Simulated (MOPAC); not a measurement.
# C2H6AlBr (SMILES C[CH2][AlH][Br]): PM6-D3

Aim: the adiabatic ionisation energy of C2H6AlBr at PM6-D3, from 2 runs. 

The results are computed with MOPAC 23.2.5.

1 further run of the same task is left out (it didn't finish).

### 1 Starting point

C2H6AlBr has 10 atoms, charge 0, and is taken as a singlet. SMILES: `C[CH2][AlH][Br]`. All atoms were displaced at random from a relaxed shape. The run starts from this shape.

Bond lengths: C1–C2 1.509 Å, C2–Al3 1.937 Å, Al3–Br4 2.253 Å, C1–H5 1.114 Å, C1–H6 1.105 Å, C1–H7 1.079 Å, C2–H8 1.114 Å, C2–H9 1.115 Å, Al3–H10 1.592 Å. Some angles: C1–C2–Al3 117.9°, C2–Al3–Br4 118.3°, C1–C2–H8 109.4°, C1–C2–H9 111.7°, Al3–C2–H8 106.6°, Al3–C2–H9 106.9°, C2–C1–H5 110.6°, C2–C1–H6 112.9°, C2–C1–H7 112.1°, C2–Al3–H10 125.3°.

### 2 A geometry optimisation at PM6-D3

calc.mop

```
PM6-D3 CYCLES=300 SINGLET MULLIK DISP GNORM=0.01 BONDS AUX(PRECISION=9) THREADS=1
job C2H6AlBr
C[CH2][AlH][Br]
C     -1.000649 +1     0.808155 +1     0.232243 +1
C      0.052377 +1    -0.180038 +1     0.671338 +1
Al     1.241633 +1    -0.898566 +1    -0.678396 +1
Br     0.927680 +1    -0.271780 +1    -2.819215 +1
H     -1.677765 +1     0.350178 +1    -0.524430 +1
H     -1.648384 +1     1.143144 +1     1.062885 +1
H     -0.569984 +1     1.681562 +1    -0.233387 +1
H      0.697934 +1     0.289221 +1     1.448180 +1
H     -0.395169 +1    -1.050616 +1     1.206041 +1
H      2.441580 +1    -1.908942 +1    -0.404090 +1
```

On the command line:

```bash
$ mopac calc.mop
```

calc.out:

```text
MOPAC v23.2.5
PM6-D3 CALCULATION RESULTS
[...]
 *  GNORM      - EXIT WHEN GRADIENT NORM DROPS BELOW 0.010
[...]
           Empirical Formula: C2 H6 Al Br  =    10 atoms
      MOLECULAR POINT GROUP   :   Cs
[...]
 CYCLE:     1 TIME:   0.008 TIME LEFT:  2.00D  GRAD.:    41.951 HEAT: -20.36961
[...]
 CYCLE:    51 TIME:   0.000 TIME LEFT:  2.00D  GRAD.:     0.014 HEAT: -22.48455
[...]
     SCF FIELD WAS ACHIEVED
[...]
                              SUM =        -22.48455 KCAL/MOL = FINAL HEAT OF FORMATION
          TOTAL ENERGY            =       -606.77792 EV
          ELECTRONIC ENERGY       =      -1859.41795 EV
          CORE-CORE REPULSION     =       1252.64002 EV
          COSMO AREA              =        132.77 SQUARE ANGSTROMS
          COSMO VOLUME            =        127.22 CUBIC ANGSTROMS
          GRADIENT NORM           =          0.01421          =       0.00449 PER ATOM
          IONIZATION POTENTIAL    =         10.288688 EV
          HOMO LUMO ENERGIES (EV) =        -10.289  0.705
          NO. OF FILLED LEVELS    =         12
          MOLECULAR WEIGHT        =        136.9549         POINT GROUP:  Cs
[...]
                             CARTESIAN COORDINATES
   1    C       -0.928160963     0.747465978     0.103318376
   2    C        0.079819663    -0.196653962     0.726873019
   3   Al        1.244838967    -0.913725392    -0.651380177
   4   Br        0.863312744    -0.219018950    -2.763295922
   5    H       -1.575050241     0.258213334    -0.638648538
   6    H       -1.594446785     1.160846749     0.873307832
   7    H       -0.460779779     1.606528302    -0.398684372
   8    H        0.700446846     0.315624229     1.485938195
   9    H       -0.418072110    -1.038026465     1.244442525
  10    H        2.407671049    -1.923115767    -0.395481595
           Empirical Formula: C2 H6 Al Br  =    10 atoms
[...]
              NET ATOMIC CHARGES AND DIPOLE CONTRIBUTIONS
  ATOM NO.   TYPE          CHARGE      No. of ELECS.   s-Pop       p-Pop       d-Pop
    1          C          -0.399734        4.3997     1.06838     3.33135
    2          C          -0.491511        4.4915     1.10514     3.38637
    3         Al           0.555747        2.4443     1.01113     1.38872     0.04440
    4         Br          -0.309973        7.3100     1.98592     5.31990     0.00415
    5          H           0.142640        0.8574     0.85736
    6          H           0.132509        0.8675     0.86749
    7          H           0.142690        0.8573     0.85731
    8          H           0.152600        0.8474     0.84740
    9          H           0.152585        0.8474     0.84742
   10          H          -0.077551        1.0776     1.07755
 DIPOLE           X         Y         Z       TOTAL
 POINT-CHG.     0.532    -0.880     2.455     2.661
 HYBRID        -0.397     0.408    -0.441     0.720
 SUM            0.135    -0.472     2.013     2.072
[...]
 * JOB ENDED NORMALLY *
[...]
```

Run time: 0.22 s. Hardware: 1 thread of Intel Xeon Platinum 8488C (Sapphire Rapids), shared host.

Step by step:

```
step  energy from the first frame kept (eV)  largest force (eV/Å)
   0                                 0.0000                1.0690
   3                                -0.0572                0.3849
   6                                -0.0721                0.2068
   9                                -0.0771                0.1330
  12                                -0.0835                0.0980
  15                                -0.0892                0.0853
  18                                -0.0915                0.0234
  21                                -0.0917                0.0084
  24                                -0.0917                0.0030
  27                                -0.0917                0.0013
  30                                -0.0917                0.0008
  33                                -0.0917                0.0006
  36                                -0.0917                0.0008
  39                                -0.0917                0.0009
  42                                -0.0917                0.0004
  45                                -0.0917                0.0004
  48                                -0.0917                0.0004
  50                                -0.0917                0.0004
```

After the run. Bond lengths: C1–C2 1.515 Å, C2–Al3 1.942 Å, Al3–Br4 2.256 Å, C1–H5 1.099 Å, C1–H6 1.099 Å, C1–H7 1.099 Å, C2–H8 1.106 Å, C2–H9 1.106 Å, Al3–H10 1.561 Å. Some angles: C1–C2–Al3 109.7°, C2–Al3–Br4 116.7°, C1–C2–H8 111.5°, C1–C2–H9 111.5°, Al3–C2–H8 108.7°, Al3–C2–H9 108.7°, C2–C1–H5 113.1°, C2–C1–H6 110.4°, C2–C1–H7 113.1°, C2–Al3–H10 124.7°.

### 3 The doublet cation: a geometry optimisation at PM6-D3

c2h6albr.mop

```
DOUBLET UHF CYCLES=300 CHARGE=1 GNORM=0.05 DISP PM6-D3 AUX(PRECISION=6) THREADS=1
C2H6AlBr optimise

C     -0.928161 1     0.747466 1     0.103318 1
C      0.079820 1    -0.196654 1     0.726873 1
Al     1.244839 1    -0.913725 1    -0.651380 1
Br     0.863313 1    -0.219019 1    -2.763296 1
H     -1.575050 1     0.258213 1    -0.638649 1
H     -1.594447 1     1.160847 1     0.873308 1
H     -0.460780 1     1.606528 1    -0.398684 1
H      0.700447 1     0.315624 1     1.485938 1
H     -0.418072 1    -1.038026 1     1.244443 1
H      2.407671 1    -1.923116 1    -0.395482 1
```

On the command line:

```bash
$ mopac c2h6albr.mop
```

c2h6albr.out, cut to the lines that bear on the results:

```text
MOPAC v23.2.5
PM6-D3 CALCULATION RESULTS
[...]
 *  GNORM      - EXIT WHEN GRADIENT NORM DROPS BELOW 0.050
[...]
           Empirical Formula: C2 H6 Al Br  =    10 atoms
      MOLECULAR POINT GROUP   :   Cs
[...]
 CYCLE:     1 TIME:   0.031 TIME LEFT:  2.00D  GRAD.:   152.808 HEAT:  210.3356
[...]
 CYCLE:    40 TIME:   0.008 TIME LEFT:  2.00D  GRAD.:     0.047 HEAT:  185.7788
[...]
     SCF FIELD WAS ACHIEVED
[...]
                              SUM =        185.77877 KCAL/MOL = FINAL HEAT OF FORMATION
          TOTAL ENERGY            =       -597.74207 EV
          ELECTRONIC ENERGY       =      -1854.10259 EV
          CORE-CORE REPULSION     =       1256.36052 EV
          COSMO AREA              =        133.45 SQUARE ANGSTROMS
          COSMO VOLUME            =        128.70 CUBIC ANGSTROMS
          GRADIENT NORM           =          0.04748          =       0.01502 PER ATOM
          IONIZATION POTENTIAL    =         15.106660 EV
          ALPHA SOMO LUMO (EV)    =        -15.107 -4.447
          BETA  SOMO LUMO (EV)    =        -15.745 -6.961
          NO. OF ALPHA ELECTRONS  =         12
          NO. OF BETA  ELECTRONS  =         11
          MOLECULAR WEIGHT        =        136.9549         POINT GROUP:  Cs
[...]
                             CARTESIAN COORDINATES
[...]
              NET ATOMIC CHARGES AND DIPOLE CONTRIBUTIONS
  ATOM NO.   TYPE          CHARGE      No. of ELECS.   s-Pop       p-Pop       d-Pop
    1          C          -0.500691        4.5007     1.08015     3.42054
    2          C          -0.264750        4.2647     1.15513     3.10962
    3         Al           0.804450        2.1955     1.01661     1.13305     0.04589
    4         Br          -0.048143        7.0481     1.97827     5.06457     0.00530
    5          H           0.198574        0.8014     0.80143
    6          H           0.245860        0.7541     0.75414
    7          H           0.198530        0.8015     0.80147
    8          H           0.180264        0.8197     0.81974
    9          H           0.180156        0.8198     0.81984
   10          H           0.005749        0.9943     0.99425
 DIPOLE           X         Y         Z       TOTAL
 POINT-CHG.     0.708    -1.667     6.420     6.671
 HYBRID        -0.660     0.593    -0.351     0.955
 SUM            0.047    -1.074     6.070     6.164
[...]
                    (S**2)  =    0.753635
[...]
 * JOB ENDED NORMALLY *
[...]
```

Run time: 0.24 s. Hardware: 1 thread of Intel Xeon Platinum 8488C (Sapphire Rapids), shared host.

The path in brief:

```
step  energy from the first frame kept (eV)  largest force (eV/Å)
   0                                 0.0000                4.7464
   2                                -0.7922                1.5856
   4                                -0.8508                1.8488
   6                                -0.9791                0.7588
   8                                -1.0298                0.7494
  10                                -1.0554                0.2134
  12                                -1.0591                0.1209
  14                                -1.0609                0.0618
  16                                -1.0616                0.0536
  18                                -1.0628                0.0450
  20                                -1.0637                0.0725
  22                                -1.0643                0.0338
  24                                -1.0648                0.0175
  26                                -1.0648                0.0085
  28                                -1.0649                0.0071
  30                                -1.0649                0.0044
  32                                -1.0649                0.0051
  34                                -1.0649                0.0039
  36                                -1.0649                0.0088
  38                                -1.0649                0.0018
  39                                -1.0649                0.0013
```

After the run. Bond lengths: C1–C2 1.452 Å, C2–Al3 2.271 Å, Al3–Br4 2.145 Å, C1–H5 1.105 Å, C1–H6 1.133 Å, C1–H7 1.106 Å, C2–H8 1.098 Å, C2–H9 1.098 Å, Al3–H10 1.551 Å. Some angles: C1–C2–Al3 100.5°, C2–Al3–Br4 110.8°, C1–C2–H8 119.4°, C1–C2–H9 119.4°, Al3–C2–H8 97.0°, Al3–C2–H9 96.7°, C2–C1–H5 116.9°, C2–C1–H6 106.6°, C2–C1–H7 117.0°, C2–Al3–H10 95.8°.

### 4 Outcome

Level: PM6-D3.

| quantity | value |
| --- | --- |
| run 1, PM6-D3: total energy at the end | -22.29868 Eh |
| run 1, PM6-D3: dipole moment | 2.07 D |
| run 1, PM6-D3: HOMO energy | -10.29 eV |
| run 1, PM6-D3: LUMO energy | 0.70 eV |
| run 1, PM6-D3: HOMO–LUMO gap | 10.99 eV |
| run 1, PM6-D3: dispersion energy | -8.55 kJ/mol |
| run 1, PM6-D3: heat of formation | -22.5 kcal/mol |
| doublet cation: total energy at the end | -21.96662 Eh |
| doublet cation: HOMO energy (over α and β) | -15.11 eV |
| doublet cation: LUMO energy (over α and β) | -6.96 eV |
| doublet cation: dispersion energy | -9.01 kJ/mol |
| doublet cation: heat of formation | 185.8 kcal/mol |
| doublet cation: ⟨S²⟩ | 0.754 |
| adiabatic ionisation energy (to the doublet cation, no zero-point term) | 9.031 eV |

In words: The adiabatic ionisation energy (to the doublet cation, no zero-point term) is 9.03 eV (208 kcal/mol). The optimisation (run 1, PM6-D3) took 50 steps and changed the energy by -0.092 eV. Mulliken charges (run 1, PM6-D3) run from -0.78 on C2 to +1.12 on Al3. The optimisation (doublet cation) took 39 steps and changed the energy by -1.065 eV.
